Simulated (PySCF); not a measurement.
# Solver options tried on InAs (triplet)

Aim: find out which solver settings change the answer for InAs (triplet).

Method: method and basis as typed in the scripts; program: PySCF 2.14.0.

3 further runs of the same task are left out: 3 that didn't finish.

**1. Starting geometry**

InAs (triplet): 2 atoms, charge 0, spin multiplicity 3.

Bond lengths: In1–As2 2.950 Å.

**2. The base run**

Input file input.py:

```python
from pyscf import gto, scf, mp

mol = gto.M(
    atom='In 0 0 0; As 0 0 2.95',
    basis='def2-svp',
    ecp={'In': 'def2-svp'},
    charge=0,
    spin=2,
    verbose=4,
)
mf = scf.UHF(mol)
mf.kernel()
mp.MP2(mf).kernel()
mf.dip_moment()
print('orbital energies (hartree):', [e[max(0, n-3):n+3].round(4) for e, n in zip(mf.mo_energy, mol.nelec)])
```

Run with:

```bash
$ python input.py
```

Its log is not repeated here.

It gives: E(SCF) = -2423.146517 Eh, 15 cycles, E(MP2) − E(SCF) = -0.30218 Eh, ⟨S²⟩ = 2.046, μ = 2.89 D (of the SCF density).

The bond length is a typed value, not an optimised one. The triplet is typed in the script; nothing here shows that it is the ground state.

**3. Second-order solver on**

Edit 1 changes second-order solver: off → on.

input.py, as its differences from that of step 2:

```diff
@@ -11,2 +11,3 @@
 mf = scf.UHF(mol)
+mf = mf.newton()
 mf.kernel()
```

Run with:

```bash
$ python input.py
```

Output:

```text
PySCF version 2.14.0

[INPUT] verbose = 4
[INPUT] num. atoms = 2
[INPUT] num. electrons = 54
[INPUT] charge = 0
[INPUT] spin (= nelec alpha-beta = 2S) = 2
[INPUT] symmetry False subgroup None
[INPUT] Mole.unit = angstrom
[INPUT] Symbol           X                Y                Z      unit          X                Y                Z       unit  Magmom
[INPUT]  1 In     0.000000000000   0.000000000000   0.000000000000 AA    0.000000000000   0.000000000000   0.000000000000 Bohr   0.0
[INPUT]  2 As     0.000000000000   0.000000000000   2.950000000000 AA    0.000000000000   0.000000000000   5.574692067467 Bohr   0.0

nuclear repulsion = 124.311799039851
number of shells = 22
number of NR pGTOs = 135
number of NR cGTOs = 58
basis = def2-svp
ecp = {'In': 'def2-svp'}

******** <class 'pyscf.soscf.newton_ah.SecondOrderUHF'> ********
method = SecondOrderUHF
initial guess = minao
damping factor = 0
level_shift factor = 0
DIIS = <class 'pyscf.scf.diis.CDIIS'>
diis_start_cycle = 1
diis_space = 8
diis_damp = 0
SCF conv_tol = 1e-09
SCF conv_tol_grad = None
SCF max_cycles = 50
direct_scf = True
direct_scf_tol = 1e-13
number electrons alpha = 28  beta = 26
******** <class 'pyscf.scf.uhf.UHF'> Newton solver flags ********
SCF tol = 1e-09
conv_tol_grad = None
max. SCF cycles = 50
direct_scf = True
direct_scf_tol = 1e-13
max_cycle_inner = 12
max_stepsize = 0.05
ah_start_tol = 1e+09
ah_level_shift = 0
ah_conv_tol = 1e-12
ah_lindep = 1e-14
ah_start_cycle = 1
ah_max_cycle = 40
ah_grad_trust_region = 2.5
kf_interval = 4
kf_trust_region = 5
canonicalization = True
Set conv_tol_grad to 3.16228e-05
[... the frontier-level lines of each cycle are left out ...]

Initial guess E= -2421.93003594349  |g|= 1.14518
macro= 0  E= -2422.87663182004  delta_E= -0.946596  |g|= 1.16954  3 KF 15 JK
macro= 1  E= -2423.13937508781  delta_E= -0.262743  |g|= 0.0877615  3 KF 19 JK
macro= 2  E= -2423.14651649147  delta_E= -0.0071414  |g|= 0.000903586  4 KF 14 JK
macro= 3  E= -2423.14651654277  delta_E= -5.12928e-08  |g|= 4.23096e-05  2 KF 7 JK
macro= 4  E= -2423.14651654277  delta_E= 9.09495e-13  |g|= 7.80365e-06  1 KF 2 JK
Canonicalize SCF orbitals
macro X = 5  E=-2423.14651654277  |g|= 7.80365e-06  total 14 KF 63 JK
converged SCF energy = -2423.14651654277  <S^2> = 2.0462768  2S+1 = 3.0306942

******** <class 'pyscf.mp.ump2.UMP2'> ********
nocc = (np.int64(28), np.int64(26)), nmo = (58, 58)
E(UMP2) = -2423.44869694607  E_corr = -0.302180403305925
E(SCS-UMP2) = -2423.42762340669  E_corr = -0.281106863928252
E_corr(same-spin) = -0.0940495615832979
E_corr(oppo-spin) = -0.208130841722627
Dipole moment(X, Y, Z, Debye): -0.00000, -0.00000, -2.89340
orbital energies (hartree): [array([-0.3273, -0.3273, -0.2688,  0.0176,  0.0176,  0.0861]), array([-0.582 , -0.4141, -0.2375,  0.004 ,  0.004 ,  0.0923])]
```

Run time: 1.9 s. Hardware: 1 thread, shared host.

Result: E(SCF) = -2423.146517 Eh (no change), 5 macro-iterations, E(MP2) − E(SCF) = -0.30218 Eh, ⟨S²⟩ = 2.046, μ = 2.89 D (of the SCF density).

**4. Convergence threshold 1e-11 hartree**

Edit 2 changes convergence threshold: default → 1e-11 hartree.

input.py, as its differences from that of step 2:

```diff
@@ -11,2 +11,3 @@
 mf = scf.UHF(mol)
+mf.conv_tol = 1e-11
 mf.kernel()
```

Run with:

```bash
$ python input.py
```

Output:

```text
[... 20 set-up lines left out, the same as in an earlier log ...]
******** <class 'pyscf.scf.uhf.UHF'> ********
method = UHF
[... 7 set-up lines left out, the same as in an earlier log ...]
SCF conv_tol = 1e-11
[... 5 set-up lines left out, the same as in an earlier log ...]
Set gradient conv threshold to 3.16228e-06
init E= -2400.6290899248
[... the frontier-level lines of each cycle are left out ...]

cycle= 1 E= -2421.93003594349  delta_E= -21.3  |g|= 1.15  |ddm|= 8.41

cycle= 2 E= -2420.3769106213  delta_E= 1.55  |g|= 1.58  |ddm|= 3.68
cycle= 3 E= -2423.01290379648  delta_E= -2.64  |g|= 0.297  |ddm|= 2.46
cycle= 4 E= -2423.12539059736  delta_E= -0.112  |g|= 0.0912  |ddm|= 0.479
cycle= 5 E= -2423.13886663328  delta_E= -0.0135  |g|= 0.0417  |ddm|= 0.189
cycle= 6 E= -2423.14442996198  delta_E= -0.00556  |g|= 0.0184  |ddm|= 0.143
cycle= 7 E= -2423.14599006587  delta_E= -0.00156  |g|= 0.00849  |ddm|= 0.0847
cycle= 8 E= -2423.14635028261  delta_E= -0.00036  |g|= 0.00364  |ddm|= 0.0515
cycle= 9 E= -2423.14642897157  delta_E= -7.87e-05  |g|= 0.00242  |ddm|= 0.0235
cycle= 10 E= -2423.14649282688  delta_E= -6.39e-05  |g|= 0.00134  |ddm|= 0.0291
cycle= 11 E= -2423.14651564544  delta_E= -2.28e-05  |g|= 0.000372  |ddm|= 0.0259
cycle= 12 E= -2423.14651644004  delta_E= -7.95e-07  |g|= 0.000132  |ddm|= 0.00362
cycle= 13 E= -2423.14651653667  delta_E= -9.66e-08  |g|= 3.89e-05  |ddm|= 0.00153
cycle= 14 E= -2423.14651654236  delta_E= -5.69e-09  |g|= 1.13e-05  |ddm|= 0.000284
cycle= 15 E= -2423.14651654276  delta_E= -3.99e-10  |g|= 3.39e-06  |ddm|= 6.94e-05
cycle= 16 E= -2423.14651654279  delta_E= -3.23e-11  |g|= 9.97e-07  |ddm|= 2.2e-05
cycle= 17 E= -2423.14651654279  delta_E= -1.82e-12  |g|= 3.18e-07  |ddm|= 4.7e-06
Extra cycle  E= -2423.14651654279  delta_E= -2.73e-12  |g|= 1.57e-07  |ddm|= 9.22e-07
converged SCF energy = -2423.14651654279  <S^2> = 2.0462769  2S+1 = 3.0306943

******** <class 'pyscf.mp.ump2.UMP2'> ********
nocc = (np.int64(28), np.int64(26)), nmo = (58, 58)
E(UMP2) = -2423.44869679139  E_corr = -0.302180248597514
E(SCS-UMP2) = -2423.42762328085  E_corr = -0.281106738059228
E_corr(same-spin) = -0.0940494926051409
E_corr(oppo-spin) = -0.208130755992373
Dipole moment(X, Y, Z, Debye): -0.00000,  0.00000, -2.89331
orbital energies (hartree): [array([-0.3273, -0.3273, -0.2688,  0.0176,  0.0176,  0.0861]), array([-0.582 , -0.4141, -0.2375,  0.004 ,  0.004 ,  0.0923])]
```

Run time: 1.5 s. Hardware: 1 thread, shared host.

Result: E(SCF) = -2423.146517 Eh (no change), 17 cycles, E(MP2) − E(SCF) = -0.30218 Eh, ⟨S²⟩ = 2.046, μ = 2.89 D (of the SCF density).

**5. Point-group symmetry on**

Edit 3 changes point-group symmetry: off → on.

input.py, as its differences from that of step 2:

```diff
@@ -8,2 +8,3 @@
     spin=2,
+    symmetry=True,
     verbose=4,
```

Run with:

```bash
$ python input.py
```

Output:

```text
[lines on the frontier levels of each cycle are left out]
[... 7 set-up lines left out, the same as in an earlier log ...]
[INPUT] symmetry True subgroup None
[... 6 set-up lines left out, the same as in an earlier log ...]
point group symmetry = Coov
symmetry origin: [0.         0.         2.24347364]
symmetry axis x: [1. 0. 0.]
symmetry axis y: [0. 1. 0.]
symmetry axis z: [0. 0. 1.]
num. orbitals of irrep A1 = 22
num. orbitals of irrep E1x = 13
num. orbitals of irrep E1y = 13
num. orbitals of irrep E2x = 5
num. orbitals of irrep E2y = 5
[... 6 set-up lines left out, the same as in an earlier log ...]
******** <class 'pyscf.scf.uhf_symm.SymAdaptedUHF'> ********
method = SymAdaptedUHF
[... 13 set-up lines left out, the same as in an earlier log ...]
Freeze 0 electrons in irreps []
    54 free electrons in irreps A1 E1x E1y E2x E2y
Set gradient conv threshold to 3.16228e-05
init E= -2400.6290899248

cycle= 1 E= -2421.93003594349  delta_E= -21.3  |g|= 1.15  |ddm|= 8.41

cycle= 2 E= -2420.3769106213  delta_E= 1.55  |g|= 1.58  |ddm|= 3.68
cycle= 3 E= -2423.01290379647  delta_E= -2.64  |g|= 0.297  |ddm|= 2.46
cycle= 4 E= -2423.12539059736  delta_E= -0.112  |g|= 0.0912  |ddm|= 0.479
cycle= 5 E= -2423.13886663328  delta_E= -0.0135  |g|= 0.0417  |ddm|= 0.189
cycle= 6 E= -2423.14442996198  delta_E= -0.00556  |g|= 0.0184  |ddm|= 0.143
cycle= 7 E= -2423.14599006586  delta_E= -0.00156  |g|= 0.00849  |ddm|= 0.0847
cycle= 8 E= -2423.14635028261  delta_E= -0.00036  |g|= 0.00364  |ddm|= 0.0515
cycle= 9 E= -2423.14642897157  delta_E= -7.87e-05  |g|= 0.00242  |ddm|= 0.0235
cycle= 10 E= -2423.14649282688  delta_E= -6.39e-05  |g|= 0.00134  |ddm|= 0.0291
cycle= 11 E= -2423.14651564544  delta_E= -2.28e-05  |g|= 0.000372  |ddm|= 0.0259
cycle= 12 E= -2423.14651644004  delta_E= -7.95e-07  |g|= 0.000132  |ddm|= 0.00362
cycle= 13 E= -2423.14651653667  delta_E= -9.66e-08  |g|= 3.89e-05  |ddm|= 0.00153
cycle= 14 E= -2423.14651654236  delta_E= -5.69e-09  |g|= 1.13e-05  |ddm|= 0.000284
cycle= 15 E= -2423.14651654275  delta_E= -3.98e-10  |g|= 3.39e-06  |ddm|= 6.94e-05
Extra cycle  E= -2423.14651654278  delta_E= -2.73e-11  |g|= 1.79e-06  |ddm|= 9.57e-06
converged SCF energy = -2423.14651654278  <S^2> = 2.0462726  2S+1 = 3.0306914

******** <class 'pyscf.mp.ump2.UMP2'> ********
nocc = (np.int64(28), np.int64(26)), nmo = (58, 58)
E(UMP2) = -2423.44869684857  E_corr = -0.302180305787066
E(SCS-UMP2) = -2423.42762334623  E_corr = -0.281106803450838
E_corr(same-spin) = -0.0940494963388172
E_corr(oppo-spin) = -0.208130809448249
Dipole moment(X, Y, Z, Debye):  0.00000,  0.00000, -2.89333
orbital energies (hartree): [array([-0.3273, -0.3273, -0.2688,  0.0176,  0.0176,  0.0861]), array([-0.582 , -0.4141, -0.2375,  0.004 ,  0.004 ,  0.0923])]
```

It took 1.4 s on 1 thread, shared host.

Outcome: E(SCF) = -2423.146517 Eh (no change), 15 cycles, E(MP2) − E(SCF) = -0.30218 Eh, ⟨S²⟩ = 2.046, μ = 2.89 D (of the SCF density).

**6. Cycle limit 200**

Edit 4 changes cycle limit: 50 → 200.

input.py, as its differences from that of step 2:

```diff
@@ -11,2 +11,3 @@
 mf = scf.UHF(mol)
+mf.max_cycle = 200
 mf.kernel()
```

Run with:

```bash
$ python input.py
```

Output:

```text
[... 31 set-up lines left out, the same as in an earlier log ...]
SCF max_cycles = 200
[... 4 set-up lines left out, the same as in an earlier log ...]
init E= -2400.6290899248
[... the frontier-level lines of each cycle are left out ...]

cycle= 1 E= -2421.93003594349  delta_E= -21.3  |g|= 1.15  |ddm|= 8.41

cycle= 2 E= -2420.3769106213  delta_E= 1.55  |g|= 1.58  |ddm|= 3.68
cycle= 3 E= -2423.01290379648  delta_E= -2.64  |g|= 0.297  |ddm|= 2.46
cycle= 4 E= -2423.12539059736  delta_E= -0.112  |g|= 0.0912  |ddm|= 0.479
cycle= 5 E= -2423.13886663328  delta_E= -0.0135  |g|= 0.0417  |ddm|= 0.189
cycle= 6 E= -2423.14442996198  delta_E= -0.00556  |g|= 0.0184  |ddm|= 0.143
cycle= 7 E= -2423.14599006587  delta_E= -0.00156  |g|= 0.00849  |ddm|= 0.0847
cycle= 8 E= -2423.14635028261  delta_E= -0.00036  |g|= 0.00364  |ddm|= 0.0515
cycle= 9 E= -2423.14642897157  delta_E= -7.87e-05  |g|= 0.00242  |ddm|= 0.0235
cycle= 10 E= -2423.14649282688  delta_E= -6.39e-05  |g|= 0.00134  |ddm|= 0.0291
cycle= 11 E= -2423.14651564544  delta_E= -2.28e-05  |g|= 0.000372  |ddm|= 0.0259
cycle= 12 E= -2423.14651644004  delta_E= -7.95e-07  |g|= 0.000132  |ddm|= 0.00362
cycle= 13 E= -2423.14651653667  delta_E= -9.66e-08  |g|= 3.89e-05  |ddm|= 0.00153
cycle= 14 E= -2423.14651654236  delta_E= -5.69e-09  |g|= 1.13e-05  |ddm|= 0.000284
cycle= 15 E= -2423.14651654276  delta_E= -3.99e-10  |g|= 3.39e-06  |ddm|= 6.94e-05
Extra cycle  E= -2423.14651654278  delta_E= -2.32e-11  |g|= 1.79e-06  |ddm|= 9.57e-06
converged SCF energy = -2423.14651654278  <S^2> = 2.0462726  2S+1 = 3.0306914

******** <class 'pyscf.mp.ump2.UMP2'> ********
nocc = (np.int64(28), np.int64(26)), nmo = (58, 58)
E(UMP2) = -2423.44869684857  E_corr = -0.302180305787068
E(SCS-UMP2) = -2423.42762334623  E_corr = -0.28110680345084
E_corr(same-spin) = -0.0940494963388167
E_corr(oppo-spin) = -0.208130809448251
Dipole moment(X, Y, Z, Debye): -0.00000,  0.00000, -2.89333
orbital energies (hartree): [array([-0.3273, -0.3273, -0.2688,  0.0176,  0.0176,  0.0861]), array([-0.582 , -0.4141, -0.2375,  0.004 ,  0.004 ,  0.0923])]
```

Run time: 1.4 s. Hardware: 1 thread, shared host.

Result: E(SCF) = -2423.146517 Eh (no change), 15 cycles, E(MP2) − E(SCF) = -0.30218 Eh, ⟨S²⟩ = 2.046, μ = 2.89 D (of the SCF density).

**7. DIIS space 20**

Edit 5 changes DIIS space: default → 20.

input.py, as its differences from that of step 2:

```diff
@@ -11,2 +11,3 @@
 mf = scf.UHF(mol)
+mf.diis_space = 20
 mf.kernel()
```

Run with:

```bash
$ python input.py
```

Output:

```text
[... 27 set-up lines left out, the same as in an earlier log ...]
diis_space = 20
[... 8 set-up lines left out, the same as in an earlier log ...]
init E= -2400.6290899248
[... the frontier-level lines of each cycle are left out ...]

cycle= 1 E= -2421.93003594349  delta_E= -21.3  |g|= 1.15  |ddm|= 8.41

cycle= 2 E= -2420.3769106213  delta_E= 1.55  |g|= 1.58  |ddm|= 3.68
cycle= 3 E= -2423.01290379648  delta_E= -2.64  |g|= 0.297  |ddm|= 2.46
cycle= 4 E= -2423.12539059736  delta_E= -0.112  |g|= 0.0912  |ddm|= 0.479
cycle= 5 E= -2423.13886663328  delta_E= -0.0135  |g|= 0.0417  |ddm|= 0.189
cycle= 6 E= -2423.14442996198  delta_E= -0.00556  |g|= 0.0184  |ddm|= 0.143
cycle= 7 E= -2423.14599006587  delta_E= -0.00156  |g|= 0.00849  |ddm|= 0.0847
cycle= 8 E= -2423.14635028261  delta_E= -0.00036  |g|= 0.00364  |ddm|= 0.0515
cycle= 9 E= -2423.14642897157  delta_E= -7.87e-05  |g|= 0.00242  |ddm|= 0.0235
cycle= 10 E= -2423.14649320592  delta_E= -6.42e-05  |g|= 0.00133  |ddm|= 0.0294
cycle= 11 E= -2423.14651569836  delta_E= -2.25e-05  |g|= 0.000354  |ddm|= 0.0258
cycle= 12 E= -2423.14651643341  delta_E= -7.35e-07  |g|= 0.000162  |ddm|= 0.00352
cycle= 13 E= -2423.14651653511  delta_E= -1.02e-07  |g|= 4.68e-05  |ddm|= 0.00149
cycle= 14 E= -2423.1465165425  delta_E= -7.39e-09  |g|= 1.11e-05  |ddm|= 0.000359
cycle= 15 E= -2423.14651654276  delta_E= -2.62e-10  |g|= 3.08e-06  |ddm|= 5.38e-05
Extra cycle  E= -2423.14651654278  delta_E= -1.73e-11  |g|= 1.62e-06  |ddm|= 8.79e-06
converged SCF energy = -2423.14651654278  <S^2> = 2.0462747  2S+1 = 3.0306928

******** <class 'pyscf.mp.ump2.UMP2'> ********
nocc = (np.int64(28), np.int64(26)), nmo = (58, 58)
E(UMP2) = -2423.4486967568  E_corr = -0.302180214018562
E(SCS-UMP2) = -2423.42762326282  E_corr = -0.281106720033548
E_corr(same-spin) = -0.0940494655254532
E_corr(oppo-spin) = -0.208130748493109
Dipole moment(X, Y, Z, Debye):  0.00000,  0.00000, -2.89331
orbital energies (hartree): [array([-0.3273, -0.3273, -0.2688,  0.0176,  0.0176,  0.0861]), array([-0.582 , -0.4141, -0.2375,  0.004 ,  0.004 ,  0.0923])]
```

Wall time 1.4 s (1 thread, shared host).

Outcome: E(SCF) = -2423.146517 Eh (no change), 15 cycles, E(MP2) − E(SCF) = -0.30218 Eh, ⟨S²⟩ = 2.046, μ = 2.89 D (of the SCF density).

**8. All runs together**

```
                                run  E(SCF) (hartree)  from base (eV)   cycles  gap, α spin (eV)  SCF dipole (D)              after the SCF
                               base      -2423.146517               0       15              7.79            2.89  MP2 correlation -8.223 eV
             second-order solver on      -2423.146517          0.0000  5 macro              7.79            2.89  MP2 correlation -8.223 eV
convergence threshold 1e-11 hartree      -2423.146517          0.0000       17              7.79            2.89  MP2 correlation -8.223 eV
            point-group symmetry on      -2423.146517          0.0000       15              7.79            2.89  MP2 correlation -8.223 eV
                    cycle limit 200      -2423.146517          0.0000       15              7.79            2.89  MP2 correlation -8.223 eV
                      DIIS space 20      -2423.146517          0.0000       15              7.79            2.89  MP2 correlation -8.223 eV
```

Wall time on 1 thread, shared host, start-up included: base 1.5 s; second-order solver on 1.9 s; convergence threshold 1e-11 hartree 1.5 s; point-group symmetry on 1.4 s; cycle limit 200 1.4 s; DIIS space 20 1.4 s.

Distance from each run's final energy (log10 hartree) by cycle:

```
                                run  cycle 1  cycle 2  cycle 3  cycle 5  cycle 8  cycle 12
                               base      0.1      0.4     -0.9     -2.1     -3.8      -7.0
             second-order solver on     -0.6     -2.1     -7.3    < -11     done      done
convergence threshold 1e-11 hartree      0.1      0.4     -0.9     -2.1     -3.8      -7.0
            point-group symmetry on      0.1      0.4     -0.9     -2.1     -3.8      -7.0
                    cycle limit 200      0.1      0.4     -0.9     -2.1     -3.8      -7.0
                      DIIS space 20      0.1      0.4     -0.9     -2.1     -3.8      -7.0
```

What this shows: With second-order solver on or convergence threshold 1e-11 hartree or point-group symmetry on or cycle limit 200 or DIIS space 20 the SCF ends at the base energy. With point-group symmetry on, cycle limit 200, DIIS space 20 the path hardly changes: 15 cycles against 15.
